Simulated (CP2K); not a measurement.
# SnSiH2Cl3F (SMILES [F][SnH2][Si](Cl)(Cl)Cl) at AM1, part 2 of 2

CP2K 2026.2. The steps go on from the part before.

## Step 3: The distorted shape at the same level

molecule.xyz

```xyz
8

F     -0.747931    -1.459501     2.140918
Sn     0.430569    -0.918301     0.710318
Si    -0.442331     1.159099    -0.446382
Cl    -2.227631     0.792999    -1.249882
Cl     0.916969     1.690499    -1.978982
Cl    -0.533500     2.573800     0.818200
H      2.042469    -0.596101     1.395418
H      0.582469    -2.199101    -0.461882
```

job.py

```python
import numpy as np
from ase.io import read
from ase.calculators.cp2k import CP2K

atoms = read("molecule.xyz")
atoms.set_cell([14.3, 14.8, 14.1])
atoms.center()
cp2k_input = """
&FORCE_EVAL
 METHOD QUICKSTEP
 &DFT
  &QS
   METHOD AM1
   EPS_DEFAULT 1.0E-10
   &SE
    &COULOMB
     CUTOFF [angstrom] 50
     RC_RANGE [angstrom] 0
    &END COULOMB
    &EXCHANGE
     CUTOFF [angstrom] 50
     RC_RANGE [angstrom] 0
    &END EXCHANGE
   &END SE
  &END QS
  &POISSON
   PERIODIC NONE
   POISSON_SOLVER ANALYTIC
  &END POISSON
  &SCF
   SCF_GUESS ATOMIC
   EPS_SCF 1.0E-06
   MAX_SCF 40
   &OT
    MINIMIZER CG
    PRECONDITIONER FULL_ALL
   &END OT
   &OUTER_SCF
    EPS_SCF 1.0E-06
    MAX_SCF 8
   &END OUTER_SCF
  &END SCF
  &PRINT
   &MOMENTS
    PERIODIC F
    REFERENCE COM
    MAX_MOMENT 1
   &END MOMENTS
   &MO_CUBES
    NLUMO 3
    NHOMO -1
    WRITE_CUBE F
   &END MO_CUBES
   &HIRSHFELD OFF
   &END HIRSHFELD
  &END PRINT
 &END DFT
 &SUBSYS
 &END SUBSYS
&END FORCE_EVAL
"""
calculator = CP2K(command="cp2k.psmp -s", label="molecule", inp=cp2k_input, basis_set=None, basis_set_file=None, potential_file=None, pseudo_potential=None, xc=None, cutoff=None, max_scf=None, charge=None, uks=False,
            force_eval_method=None, print_level="LOW", poisson_solver=None, stress_tensor=False)
atoms.calc = calculator
print("E / eV:", round(atoms.get_potential_energy(), 6))
forces = atoms.get_forces()
print(np.array2string(forces, precision=5, suppress_small=True))
print("largest force / (eV/A): %.4f" % np.linalg.norm(forces, axis=1).max())
```

Command:

```sh
$ OMP_NUM_THREADS=1 python job.py
```

What it wrote:

```text
E / eV: -1803.346636
[[-0.21029 -0.15587  0.27579]
 [ 2.31761 -1.10841 -0.51689]
 [ 0.81471 -1.19677 -1.64742]
 [-0.84991 -0.16688 -0.51148]
 [-0.19212 -0.12583  0.16885]
 [-0.12705  2.1648   1.78928]
 [-1.54385 -0.29854 -0.53682]
 [-0.20909  0.8875   0.97868]]
largest force / (eV/A): 2.8114
```

molecule.out:

```text
CP2K| version string:                                       CP2K version 2026.2
 CP2K| Input file name                                              molecule.inp

 GLOBAL| Basis set file name                                           BASIS_SET
 GLOBAL| Potential file name                                           POTENTIAL
 GLOBAL| Coordinate file name                                      __STD_INPUT__
 GLOBAL| Method name                                                        CP2K
 GLOBAL| Project name                                                   molecule
 GLOBAL| Run type                                                   ENERGY_FORCE
 GLOBAL| FFT library                                                       FFTW3
 GLOBAL| Diagonalization library                                       ScaLAPACK
 GLOBAL| Global print level                                                  LOW
 GLOBAL| Total number of message passing processes                             1
 GLOBAL| Number of threads for this process                                    1
 GLOBAL| CPU model name                                                  UNKNOWN

 GENERATE|  Preliminary Number of Bonds generated:                             0
 GENERATE|  Achieved consistency in connectivity generation.

 *** WARNING in qs_kind_types.F:2264 :: Information provided in the input ***
 *** file regarding BASIS for KIND <F> will be ignored!                   ***

 *** WARNING in qs_kind_types.F:2264 :: Information provided in the input ***
 *** file regarding BASIS for KIND <Sn> will be ignored!                  ***

 *** WARNING in qs_kind_types.F:2264 :: Information provided in the input ***
 *** file regarding BASIS for KIND <Si> will be ignored!                  ***

 *** WARNING in qs_kind_types.F:2264 :: Information provided in the input ***
 *** file regarding BASIS for KIND <Cl> will be ignored!                  ***

 *** WARNING in qs_kind_types.F:2264 :: Information provided in the input ***
 *** file regarding BASIS for KIND <H> will be ignored!                   ***

                                   2008 - 2015

 SEMIEMPIRICAL|                             Coulomb Integral cutoff/taper values
 SEMIEMPIRICAL| Cutoff [a.u.]                                             94.486
 SEMIEMPIRICAL| Taper  [a.u.]                                             94.486
 SEMIEMPIRICAL| Range  [a.u.]                                              0.000

 SEMIEMPIRICAL|                            Exchange Integral cutoff/taper values
 SEMIEMPIRICAL| Cutoff [a.u.]                                             94.486
 SEMIEMPIRICAL| Taper  [a.u.]                                             94.486
 SEMIEMPIRICAL| Range  [a.u.]                                              0.000

 TOTAL NUMBERS AND MAXIMUM NUMBERS

  Total number of            - Atomic kinds:                                   5
                             - Atoms:                                          8
                             - Shell sets:                                    14
                             - Shells:                                        14
                             - Primitive Cartesian functions:                 84
                             - Cartesian basis functions:                     26
                             - Spherical basis functions:                     26

  Maximum angular momentum of the orbital basis functions:                     1

 SCF PARAMETERS         Density guess:                                    ATOMIC
                        --------------------------------------------------------
                        max_scf:                                              40
                        max_scf_history:                                       0
                        max_diis:                                              4
                        --------------------------------------------------------
                        eps_scf:                                        1.00E-06
                        eps_scf_history:                                0.00E+00
                        eps_diis:                                       0.00E+00
                        eps_eigval:                                     1.00E-05
                        --------------------------------------------------------
                        level_shift [a.u.]:                             0.000000
                        --------------------------------------------------------
                        Outer loop SCF in use
                        No variables optimised in outer loop
                        eps_scf                                         1.00E-06
                        max_scf                                                8
                        No outer loop optimization
                        step_size                                       5.00E-01

 Extrapolation method: initial_guess

 Number of electrons:                                                         38
 Number of occupied orbitals:                                                 19
 Number of molecular orbitals:                                                19

 Number of orbital functions:                                                 26
 Number of independent orbital functions:                                     26

 SCF WAVEFUNCTION OPTIMIZATION

  ----------------------------------- OT ---------------------------------------
  Minimizer      : CG                  : conjugate gradient
  Preconditioner : FULL_ALL            : diagonalization, state selective
  Precond_solver : DEFAULT
  Line search    : 2PNT                : 2 energies, one gradient
  stepsize       :    0.15000000                  energy_gap     :    0.08000000
  eps_taylor     :   0.10000E-15                  max_taylor     :             4
  ----------------------------------- OT ---------------------------------------

  Step     Update method      Time    Convergence         Total energy    Change
  ------------------------------------------------------------------------------
     1 OT CG       0.15E+00    0.0     0.32667620       -61.5677919351 -6.16E+01
     - OT LS       0.10E+00    0.0                      -63.7681970397
     2 OT CG       0.10E+00    0.0     0.16489253       -64.3844152043 -2.82E+00
     - OT LS       0.13E+00    0.0                      -65.1556959216
     3 OT CG       0.13E+00    0.0     0.13152464       -65.1298089359 -7.45E-01
     - OT LS       0.10E+00    0.0                      -65.4496461318
     4 OT CG       0.10E+00    0.0     0.10666452       -65.4870334472 -3.57E-01
     - OT LS       0.10E+00    0.0                      -65.7721580129
     5 OT CG       0.10E+00    0.0     0.06403337       -65.7720381701 -2.85E-01
     - OT LS       0.30E+00    0.0                      -65.9385516323
     6 OT CG       0.30E+00    0.0     0.08372512       -65.9662197871 -1.94E-01
     - OT LS       0.41E-01    0.0                      -64.9018577876
     7 OT CG       0.41E-01    0.0     0.07738508       -65.9830167324 -1.68E-02
     - OT LS       0.12E+00    0.0                      -66.0830474848
     8 OT CG       0.12E+00    0.0     0.04338198       -66.1593502827 -1.76E-01
     - OT LS       0.11E+00    0.0                      -66.2054626367
     9 OT CG       0.11E+00    0.0     0.03120061       -66.2064969715 -4.71E-02
     - OT LS       0.11E+00    0.0                      -66.2325228150
    10 OT CG       0.11E+00    0.0     0.01881011       -66.2325231876 -2.60E-02
     - OT LS       0.14E+00    0.0                      -66.2439473229
    11 OT CG       0.14E+00    0.0     0.01230852       -66.2445310552 -1.20E-02
     - OT LS       0.22E+00    0.0                      -66.2515949076
    12 OT CG       0.22E+00    0.0     0.01118515       -66.2526151617 -8.08E-03
     - OT LS       0.12E+00    0.0                      -66.2543109795
    13 OT CG       0.12E+00    0.0     0.00904495       -66.2563848103 -3.77E-03
     - OT LS       0.14E+00    0.0                      -66.2592354897
    14 OT CG       0.14E+00    0.0     0.00725765       -66.2592856994 -2.90E-03
[... 39 lines of this table left out ...]
    34 OT CG       0.15E+00    0.0     0.00111115       -66.2714064998 -5.87E-05
     - OT LS       0.18E+00    0.0                      -66.2714589446
    35 OT CG       0.18E+00    0.0     0.00110375       -66.2714599131 -5.34E-05
     - OT LS       0.19E+00    0.0                      -66.2715176358
    36 OT CG       0.19E+00    0.0     0.00113211       -66.2715181362 -5.82E-05
     - OT LS       0.20E+00    0.0                      -66.2715820403
    37 OT CG       0.20E+00    0.0     0.00114275       -66.2715821750 -6.40E-05
     - OT LS       0.17E+00    0.0                      -66.2716347818
    38 OT CG       0.17E+00    0.0     0.00099817       -66.2716368784 -5.47E-05
     - OT LS       0.15E+00    0.0                      -66.2716732285
    39 OT CG       0.15E+00    0.0     0.00095231       -66.2716738235 -3.69E-05
     - OT LS       0.14E+00    0.0                      -66.2717058451
    40 OT CG       0.14E+00    0.0     0.00074932       -66.2717059297 -3.21E-05

  Leaving inner SCF loop after reaching    40 steps.

  Core-core repulsion energy [eV]:                           2563.04459512462017
  Core Hamiltonian energy [eV]:                             -2992.06055114596984
  Two-electron integral energy [eV]:                        -2748.65774572277269
  Electronic energy [eV]:                                   -4366.38942400735596

  Total energy [eV]:                                        -1803.34482888273601

  Atomic reference energy [eV]:                              1798.30958543535485
  Heat of formation [kcal/mol]:                              -116.11548156339416

  outer SCF iter =    1 RMS gradient =   0.75E-03 energy =        -66.2717059297

  ----------------------------------- OT ---------------------------------------
  Minimizer      : CG                  : conjugate gradient
  Preconditioner : FULL_ALL            : diagonalization, state selective
  Precond_solver : DEFAULT
  Line search    : 2PNT                : 2 energies, one gradient
  stepsize       :    0.15000000                  energy_gap     :    0.08000000
  eps_taylor     :   0.10000E-15                  max_taylor     :             4
  ----------------------------------- OT ---------------------------------------

  Step     Update method      Time    Convergence         Total energy    Change
  ------------------------------------------------------------------------------
     1 OT CG       0.15E+00    0.0     0.00062328       -66.2717316595 -2.57E-05
     - OT LS       0.39E+00    0.0                      -66.2717549319
     2 OT CG       0.39E+00    0.0     0.00016392       -66.2717692279 -3.76E-05
     - OT LS       0.43E+00    0.0                      -66.2717720488
     3 OT CG       0.43E+00    0.0     0.00004926       -66.2717720697 -2.84E-06
     - OT LS       0.43E+00    0.0                      -66.2717723287
     4 OT CG       0.43E+00    0.0     0.00001367       -66.2717723288 -2.59E-07
     - OT LS       0.45E+00    0.0                      -66.2717723493
     5 OT CG       0.45E+00    0.0     0.00000381       -66.2717723494 -2.06E-08
     - OT LS       0.40E+00    0.0                      -66.2717723508
     6 OT CG       0.40E+00    0.0     0.00000090       -66.2717723508 -1.43E-09

  *** SCF run converged in     6 steps ***

  Core-core repulsion energy [eV]:                           2563.04459512462017
  Core Hamiltonian energy [eV]:                             -2991.98240199113070
  Two-electron integral energy [eV]:                        -2748.81765884964489
  Electronic energy [eV]:                                   -4366.39123141595246

  Total energy [eV]:                                        -1803.34663629133252

  Atomic reference energy [eV]:                              1798.30958543535485
  Heat of formation [kcal/mol]:                              -116.15716139909135

  outer SCF iter =    2 RMS gradient =   0.90E-06 energy =        -66.2717723508
  outer SCF loop converged in   2 iterations or   90 steps

 SE_DIPOLE| Dipole type                                             non-periodic
 SE_DIPOLE| Moment [a.u.]          -0.59197242       0.26861710       0.09726110
 SE_DIPOLE| Moment [Debye]         -1.50464368       0.68275650       0.24721303
 SE_DIPOLE| Derivative [a.u.]       0.00000000       0.00000000       0.00000000

 *** WARNING in qs_scf_post_se.F:140 :: Printing of MO cube files not ***
 *** implemented for Semi-Empirical method.                           ***

 ENERGY| Total FORCE_EVAL ( QS ) energy [hartree]            -66.271772350856338

 -------------------------------------------------------------------------------
 -                                                                             -
 -                                T I M I N G                                  -
 -                                                                             -
 -------------------------------------------------------------------------------
 SUBROUTINE                       CALLS  ASD         SELF TIME        TOTAL TIME
                                MAXIMUM       AVERAGE  MAXIMUM  AVERAGE  MAXIMUM
 CP2K                                 1  1.0    0.072    0.072    0.771    0.771
 qs_forces                            1  2.0    0.000    0.000    0.682    0.682
 qs_energies                          1  3.0    0.000    0.000    0.680    0.680
 scf_env_do_scf                       1  4.0    0.000    0.000    0.676    0.676
 scf_env_do_scf_inner_loop           90  5.0    0.006    0.006    0.661    0.661
 qs_scf_new_mos                      90  6.0    0.001    0.001    0.589    0.589
 qs_scf_loop_do_ot                   90  7.0    0.001    0.001    0.588    0.588
 ot_scf_mini                         90  8.0    0.001    0.001    0.548    0.548
 dbcsr_multiply_generic            1267 11.0    0.032    0.032    0.504    0.504
 ot_mini                             90  9.0    0.001    0.001    0.284    0.284
 qs_ot_get_derivative                46 10.0    0.000    0.000    0.234    0.234
 make_m2s                          2534 12.0    0.015    0.015    0.202    0.202
 qs_ot_get_p                         92  9.0    0.001    0.001    0.191    0.191
 qs_ot_get_derivative_diag           39 11.0    0.001    0.001    0.158    0.158
 multiply_cannon                   1267 12.0    0.084    0.084    0.144    0.144
 -------------------------------------------------------------------------------

 -------------------------------------------------------------------------------
```

Wall time 1.9 s (1 thread of Arm Neoverse N1, shared host); peak memory 0.14 GiB.

## Step 4: What came out

This closing draws on all 2 parts.

Level: AM1.

```
                                                           quantity            value
                                          first shape: total energy     -66.27846 Eh
                                         first shape: dipole moment           2.25 D
                                     first shape: heat of formation  -120.4 kcal/mol
                                      distorted shape: total energy     -66.27177 Eh
                                     distorted shape: dipole moment           1.67 D
                                 distorted shape: heat of formation  -116.2 kcal/mol
energy change with the Si3–Cl6 bond shortened from 2.111 to 1.900 Å         0.182 eV
```

What this shows: With the Si3–Cl6 bond shortened from 2.111 to 1.900 Å the energy rises by 0.18 eV (17.6 kJ/mol). The first shape isn't relaxed at this level, so the change isn't measured from a minimum.
